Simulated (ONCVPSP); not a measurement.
# Pseudopotential generation for magnesium: ONCV, PBEsol

Task: generate the file, and judge it by its errors in other configurations, its logarithmic derivatives, its ghosts and its cutoff.

Method: ONCVPSP 4.0.1.1 (patched build), PBEsol, scalar-relativistic.

## Step 1: The design

Typed settings, in words:

```
element                 : magnesium (Mg, Z = 12)
type                    : optimised norm-conserving Vanderbilt (ONCV)
frozen core             : [He]
valence charge          : 10
reference configuration : 2s2 2p6 3s2
partial waves           : 2s+3s: rc 1.40 bohr, ncon 4, nbas 7, qcut 8.4 1/bohr, 2 projectors; 2p: rc 0.95 bohr, ncon 4, nbas 8, qcut 17.3 1/bohr, 2 projectors, debl 0.3 Ha; d scattering state at 0.28 Ha: rc 1.35 bohr, ncon 3, nbas 7, qcut 8.1 1/bohr, 2 projectors, debl 0.3 Ha
local potential         : polynomial inside 0.65 bohr (lpopt 5, dvloc0 2 Ha)
core correction         : polynomial model core, fcfact 0.2
```

The outer shells as boxes (Hund's rule for the drawing; the calculation is spin-unpolarised):

```
[He] core
2s [↑↓]
2p [↑↓][↑↓][↑↓]
3s [↑↓]
```

An earlier all-electron run gives the scale for the radii.

All-electron outer shells of the reference configuration (PBEsol, scalar-relativistic, ld1.x):

| shell | level (eV) | outermost node (bohr) | outermost maximum (bohr) |
| --- | --- | --- | --- |
| 1s | -1256.64 | – | 0.09 |
| 2s | -79.59 | 0.18 | 0.55 |
| 2p | -46.55 | – | 0.48 |
| 3s | -4.68 | 0.90 | 2.56 |
| 3p | -1.30 | 0.96 | 3.50 |

## Step 2: Generation

Mg.dat

```
# ATOM AND REFERENCE CONFIGURATION
# atsym  z   nc   nv     iexc    psfile
  Mg 12.00    1    3  -116133      upf
#
#   n    l    f
    1    0    2.00
    2    0    2.00
    2    1    6.00
    3    0    2.00
#
# PSEUDOPOTENTIAL AND OPTIMIZATION
# lmax
    2
#
#   l,   rc,      ep,       ncon, nbas, qcut
    0    1.40    0.00    4    7    8.40
    1    0.95    0.00    4    8   17.30
    2    1.35    0.28    3    7    8.10
#
# LOCAL POTENTIAL
# lloc, lpopt,  rc(5),   dvloc0
    4    5    0.65    2.00
#
# VANDERBILT-KLEINMAN-BYLANDER PROJECTORs
# l, nproj, debl
    0    2    1.10
    1    2    0.30
    2    2    0.30
#
# MODEL CORE CHARGE
# icmod, fcfact, rcfact
    1    0.20    0.00
#
# LOG DERIVATIVE ANALYSIS
# epsh1, epsh2, depsh
   -4.00    5.00    0.02
#
# OUTPUT GRID
# rlmax, drl
    6.00    0.01
#
# TEST CONFIGURATIONS
# ncnf
    4
# nvcnf
#   n    l    f
    3
    2    0    2.00
    2    1    6.00
    3    0    1.00
#
    3
    2    0    2.00
    2    1    6.00
    3    0    0.00
#
    3
    2    0    2.00
    2    1    6.00
    3    0    1.50
#
    4
    2    0    2.00
    2    1    6.00
    3    0    0.00
    3    1    1.00
#
```

Command:

```console
oncvpsp.x < Mg.dat > Mg.out
```

Output in Mg.out (without the consistency checks and plot data):

```text
ONCVPSP  (Optimized Norm-Conservinng Vanderbilt PSeudopotential)
scalar-relativistic version 4.0.1.1, modified

#   n    l    f        energy (Ha)
    1    0    2.00    -4.6180734E+01
    2    0    2.00    -2.9250022E+00
    2    1    6.00    -1.7107203E+00
    3    0    2.00    -1.7196491E-01

Reference configufation results
  iterations    26
  all-electron total energy (Ha)   -1.99840359D+02

Begin loop to  construct optimized pseudo wave functions
and semi-local pseudopoentials for all angular momenta

Calculating optimized projector #   1

 for l=   0

    Fraction of norm inside rc  0.970178
    Optimizing pswf for qcut=   8.40 a_B^-1,  ecut=  35.28 Ha
    Residual kinetic energy error=  4.44D-07 Ha

    Energy error per electron        Cutoff
         Ha          eV             Ha
         0.01000     0.27211       16.03
         0.00100     0.02721       21.82
         0.00010     0.00272       26.63
         0.00001     0.00027       30.57

Calculating optimized projector #   2

 for l=   0

    Fraction of norm inside rc  0.043619
    Optimizing pswf for qcut=   8.40 a_B^-1,  ecut=  35.28 Ha
    Residual kinetic energy error=  1.73D-07 Ha

    Energy error per electron        Cutoff
         Ha          eV             Ha
         0.01000     0.27211        9.56
         0.00100     0.02721       15.13
         0.00010     0.00272       20.11
         0.00001     0.00027       24.69

WARNING wellstate: negative energy specified for n= 3 l=  1
WARNING scattering state with energy  0.25000000
WARNING will be used for the first projector

   Wellstate for l =  1  n =  3
     eigenvalue =   0.2500
     asymptotic potential =   0.7500
     half-point radius =  3.3526

Calculating optimized projector #   1

 for l=   1

    Fraction of norm inside rc  0.799921
    Optimizing pswf for qcut=  17.31 a_B^-1,  ecut= 149.88 Ha
    Residual kinetic energy error=  2.39D-08 Ha

    Energy error per electron        Cutoff
         Ha          eV             Ha
         0.01000     0.27211       76.86
         0.00100     0.02721       96.10
         0.00010     0.00272      111.96
         0.00001     0.00027      124.70

Calculating optimized projector #   2

 for l=   1

    Fraction of norm inside rc  0.045694
    Optimizing pswf for qcut=  17.31 a_B^-1,  ecut= 149.88 Ha
    Residual kinetic energy error=  9.25D-09 Ha

    Energy error per electron        Cutoff
         Ha          eV             Ha
         0.01000     0.27211       57.66
         0.00100     0.02721       81.52
         0.00010     0.00272      100.95
         0.00001     0.00027      117.62

   Wellstate for l =  2  n =  3
     eigenvalue =   0.2800
     asymptotic potential =   0.7800
     half-point radius =  5.6646

   Wellstate for l =  2  n =  4
     eigenvalue =   0.5800
     asymptotic potential =   1.0800
     half-point radius =  7.1621

Calculating optimized projector #   1

 for l=   2

    Fraction of norm inside rc  0.015637
    Optimizing pswf for qcut=   8.09 a_B^-1,  ecut=  32.72 Ha
    Residual kinetic energy error=  9.46D-07 Ha

    Energy error per electron        Cutoff
         Ha          eV             Ha
         0.01000     0.27211        3.31
         0.00100     0.02721       10.54
         0.00010     0.00272       18.89
         0.00001     0.00027       26.06

Calculating optimized projector #   2

 for l=   2

    Fraction of norm inside rc  0.024517
    Optimizing pswf for qcut=   8.09 a_B^-1,  ecut=  32.72 Ha
    Residual kinetic energy error=  1.69D-06 Ha

    Energy error per electron        Cutoff
         Ha          eV             Ha
         0.01000     0.27211        5.04
         0.00100     0.02721       12.96
         0.00010     0.00272       21.25
         0.00001     0.00027       28.14

Construct Vanderbilt / Kleinmman-Bylander projectors

B matrix Hermiticity error, ll=   0
   1   2    1.4750E-04

  Orthonormal projector coefficients  6.8327E+00  6.9458E-01

B matrix Hermiticity error, ll=   1
   1   2    1.4305E-04

  Orthonormal projector coefficients -1.2251E+01 -2.9203E+00

B matrix Hermiticity error, ll=   2
   1   2    6.1686E-07

  Orthonormal projector coefficients -5.0472E+00 -2.9908E+00

Model core correction analysis
  based on d2Exc/dn_idn_j

d2excae - all-electron derivatives

   -6.823740D-02   -6.161680D-02   -2.013046D-03
   -6.166936D-02   -6.471285D-02   -1.977161D-03
   -2.315529D-03   -2.308068D-03   -1.876678D-04

d2excps - pseudofunction derivatives with no core correction

   -6.991204D-02   -6.573011D-02   -2.193327D-03
   -6.578237D-02   -6.653274D-02   -2.119248D-03
   -2.495927D-03   -2.450143D-03   -1.993753D-04

rms 2nd derivative error    2.109716E-03

Polynomial model core charge

d2excps - pseudofunction derivatives with core correction

   -6.428860D-02   -6.392210D-02   -1.895714D-03
   -6.397353D-02   -6.549956D-02   -2.022481D-03
   -2.198113D-03   -2.353369D-03   -1.836896D-04

rms 2nd derivative error    1.727786E-03

Pseudoatom total energy  -63.124176

Diagnostic tests using Vanderbilt-Kleinman-Bylander pseudopotentials
  1 or more projectors used as specified by nproj input data

   l    rcore       rmatch      e in        delta e   norm test  slope test

   0   1.4062714   1.4489689  -2.9250022   0.0000042   1.0001277   1.0001102
   0   1.4062714   1.4489689  -0.1719649   0.0000018   1.0000198   1.0000151

   1   0.9532359   0.9821782  -1.7107203  -0.0000218   1.0001120   1.0001377
   1   0.9532359   0.9821782   0.2500000  -0.0000048   1.0002362   1.0002362

   2   1.3566920   1.3978841   0.2800000  -0.0000506   1.0000487   1.0000487
   2   1.3566920   1.3978841   0.5800000  -0.0000492   1.0000550   1.0000550

 Testing for bound ghosts
   n   l    E NL Schr. Eq   E Basis Diag.   E Cutoff

   1   0       -2.924998       -2.924986     96.14
   2   0       -0.171963       -0.044199     96.14

   2   1       -1.710742       -1.708667    332.97

 Testing for highly-localized positive-energy ghosts
       l    <radius>/rc     E Basis Diag.   E Cutoff

Test configuration 0

   n   l     f        eae           eps        diff
   1   0  2.0000  -46.18073371
   2   0  2.0000   -2.92500224   -2.92499799    4.25D-06
   2   1  6.0000   -1.71072028   -1.71074205   -2.18D-05
   3   0  2.0000   -0.17196491   -0.17196314    1.77D-06

    Total energies and differences
      AE_ref= -1.99840359D+02  AE_tst= -1.99840359D+02  dif=  0.00D+00
      PS_ref= -6.31241757D+01  PS_tst= -6.31241757D+01  dif=  9.24D-14
      PSP excitation error= -9.24D-14

Test configuration 1

   n   l     f        eae           eps        diff
   1   0  2.0000  -46.51888254
   2   0  2.0000   -3.25805783   -3.25838869   -3.31D-04
   2   1  6.0000   -2.04336711   -2.04356736   -2.00D-04
   3   0  1.0000   -0.41564434   -0.41565507   -1.07D-05

    Total energies and differences
      AE_ref= -1.99840359D+02  AE_tst= -1.99549283D+02  dif=  2.91D-01
      PS_ref= -6.31241757D+01  PS_tst= -6.28330903D+01  dif=  2.91D-01
      PSP excitation error= -8.94D-06

Test configuration 2

   n   l     f        eae           eps        diff
   1   0  2.0000  -46.93298535
   2   0  2.0000   -3.66231457   -3.66332947   -1.01D-03
   2   1  6.0000   -2.44663152   -2.44726812   -6.37D-04

    Total energies and differences
      AE_ref= -1.99840359D+02  AE_tst= -1.99004798D+02  dif=  8.36D-01
      PS_ref= -6.31241757D+01  PS_tst= -6.22885652D+01  dif=  8.36D-01
      PSP excitation error= -4.99D-05

Test configuration 3

   n   l     f        eae           eps        diff
   1   0  2.0000  -46.33920990
   2   0  2.0000   -3.08150963   -3.08163342   -1.24D-04
   2   1  6.0000   -1.86706563   -1.86715428   -8.86D-05
   3   0  1.5000   -0.28971252   -0.28971383   -1.31D-06

    Total energies and differences
      AE_ref= -1.99840359D+02  AE_tst= -1.99725374D+02  dif=  1.15D-01
      PS_ref= -6.31241757D+01  PS_tst= -6.30091883D+01  dif=  1.15D-01
      PSP excitation error= -2.44D-06

Test configuration 4

   n   l     f        eae           eps        diff
   1   0  2.0000  -46.58716698
   2   0  2.0000   -3.32562643   -3.32635698   -7.31D-04
   2   1  6.0000   -2.11012964   -2.11092562   -7.96D-04
   3   1  1.0000   -0.28462219   -0.28463999   -1.78D-05

    Total energies and differences
      AE_ref= -1.99840359D+02  AE_tst= -1.99390908D+02  dif=  4.49D-01
      PS_ref= -6.31241757D+01  PS_tst= -6.26747044D+01  dif=  4.49D-01
      PSP excitation error= -2.00D-05
```

It took 5.4 s on 1 thread of Neoverse-N1, shared host.

The projector energies used in the p channel were -1.711, 0.250 Ha; the program set a typed value aside.

Partial waves on a coarse radial grid (AE all-electron, PS pseudo):

```
r (bohr)    2s AE   2s PS
   0.070  -0.5590  0.2441
   0.140  -0.2664  0.4759
   0.210   0.2084  0.6843
   0.280   0.6311  0.8601
   0.350   0.9374  0.9975
   0.420   1.1255  1.0932
   0.490   1.2162  1.1472
   0.560   1.2356  1.1628
   0.630   1.2050  1.1446
   0.700   1.1427  1.0993
   0.770   1.0616  1.0340
   0.840   0.9712  0.9555
   0.910   0.8780  0.8701
   0.980   0.7863  0.7827
   1.050   0.6988  0.6974
   1.120   0.6172  0.6167
   1.190   0.5423  0.5422
   1.260   0.4745  0.4744
   1.330   0.4136  0.4135
   1.400   0.3594  0.3593
   1.470   0.3115  0.3114
   1.540   0.2693  0.2693
   1.610   0.2325  0.2324
   1.680   0.2003  0.2002
   1.750   0.1723  0.1723
   1.820   0.1481  0.1481
```

Densities times 4π (e/bohr³); a dash where the program caps the true core:

```
r (bohr)  pseudo valence  true core  model core
   0.070           34.09          –       279.3
   0.210           70.72      96.46       83.99
   0.350           74.39      4.215       4.215
   0.490           48.17     0.1985      0.1985
   0.630           25.44   0.009774    0.009774
   0.770              13  0.0005014   0.0005014
   0.910           6.649  2.643e-05   2.643e-05
   1.050           3.402  1.468e-06   1.468e-06
   1.190           1.776      1e-07       1e-07
   1.330          0.9708          0           0
   1.470          0.5732          0           0
   1.610          0.3742          0           0
   1.750          0.2716          0           0
```

## Step 3: Transferability, from the output's test configurations

Excitation and ionisation energies from 2s2 2p6 3s2, with the error of the potential.

```tsv
valence configuration	charge	ΔE all-electron (eV)	error AE − PS (meV)
2s2 2p6 3s1	+1	7.921	-0.2
2s2 2p6 3s0	+2	22.737	-1.4
2s2 2p6 3s1.5	+0.5	3.129	-0.1
2s2 2p6 3s0 3p1	+1	12.230	-0.5
```

## Step 4: Scattering by logarithmic derivatives

Taken from the files of the generation run. The phase is arctan(r·R′/R) of the radial function R, unwrapped, with energies in Ha. A pole is an energy at which the radial function vanishes at the test radius. The pseudo phase is shifted by a multiple of π to meet the all-electron one at the reference energy. Levels narrower than the energy grid can be missing from the poles. The last column is the largest difference on the grid between −0.5 and +0.5 Ha.

| channel | radius (bohr) | reference (Ha) | poles AE | poles PS | window around the reference with phases within 0.05 rad (Ha) | largest difference near zero (rad) |
| --- | --- | --- | --- | --- | --- | --- |
| s | 1.42 | -0.17 | -2.66 | -2.66 | the whole range | 0.000 |
| p | 0.96 | -1.71 | -0.10 | -0.10 | the whole range | 0.000 |
| d | 1.37 | 0.28 | none | none | the whole range | 0.000 |

Phases (rad) along the scan:

```
E (Ha)    s AE    s PS    p AE    p PS
 -3.98   0.996   0.996   0.539   0.539
 -3.50   0.539   0.539   0.246   0.246
 -3.02  -1.151  -1.151  -0.171  -0.171
 -2.54  -1.633  -1.633  -0.624  -0.624
 -2.06  -1.789  -1.789  -0.976  -0.976
 -1.58  -1.894  -1.895  -1.210  -1.210
 -1.10  -1.999  -1.999  -1.366  -1.366
 -0.62  -2.130  -2.130  -1.478  -1.478
 -0.14  -2.322  -2.322  -1.564  -1.564
  0.34  -2.635  -2.635  -1.635  -1.635
  0.82  -3.120  -3.120  -1.699  -1.699
  1.30  -3.645  -3.645  -1.759  -1.759
  1.78  -4.011  -4.012  -1.820  -1.820
  2.26  -4.230  -4.231  -1.885  -1.885
  2.74  -4.365  -4.366  -1.959  -1.959
  3.22  -4.455  -4.457  -2.047  -2.047
  3.70  -4.521  -4.522  -2.157  -2.157
  4.18  -4.570  -4.572  -2.302  -2.301
  4.66  -4.609  -4.611  -2.495  -2.494
```

## Step 5: Convergence and ghost test

Read off the output, the cutoffs (Ha) at which the residual kinetic energy of the hardest occupied pseudo-wave falls to 1 and 0.1 mHa per electron: 96 Ha and 112 Ha.

The program's own ghost test: no bound ghost flagged; no localised positive-energy state flagged.

Cutoff (Ha) at which the first wave of each channel reaches a given error (Ha per electron):

```
  error     s      p     d
1.0e-02  16.0   76.9   3.3
3.2e-03  19.1   86.7   6.7
1.0e-03  21.8   96.1  10.5
3.2e-04  24.4  104.3  14.7
1.0e-04  26.6  112.0  18.9
3.2e-05  28.8  118.8  22.6
1.0e-05  30.6  124.7  26.1
```

## Step 6: What came out

| quantity | value |
| --- | --- |
| cutoffs for 1 and 0.1 mHa per electron, occupied waves | 96 Ha and 112 Ha |
| bound ghosts | none found |
| GHOST(+) flags | none at low energy |
| largest test error (AE − PS) | -1.4 meV, for 2s2 2p6 3s0 |
| largest phase difference near zero energy, channels read | 0.000 rad |
| rms error of d²Exc/dn², without and with the model core | 2.11 and 1.73 mHa |
| projector energies reset by the program | p: -1.711, 0.250 Ha |

In words: The worst unpolarised test, 2s2 2p6 3s0, is off by 1.4 meV on 22.7 eV; by total energies transferability rates as very good. It counts as very hard, with 96 Ha needed at the looser tolerance. At the looser tolerance the 2p wave is the slowest; 2s needs 22 Ha. The program's ghost test flags no bound state. Near zero energy the phases of the channels with partial waves agree within 0.001 rad. All of this concerns the isolated atom, not yet a solid.
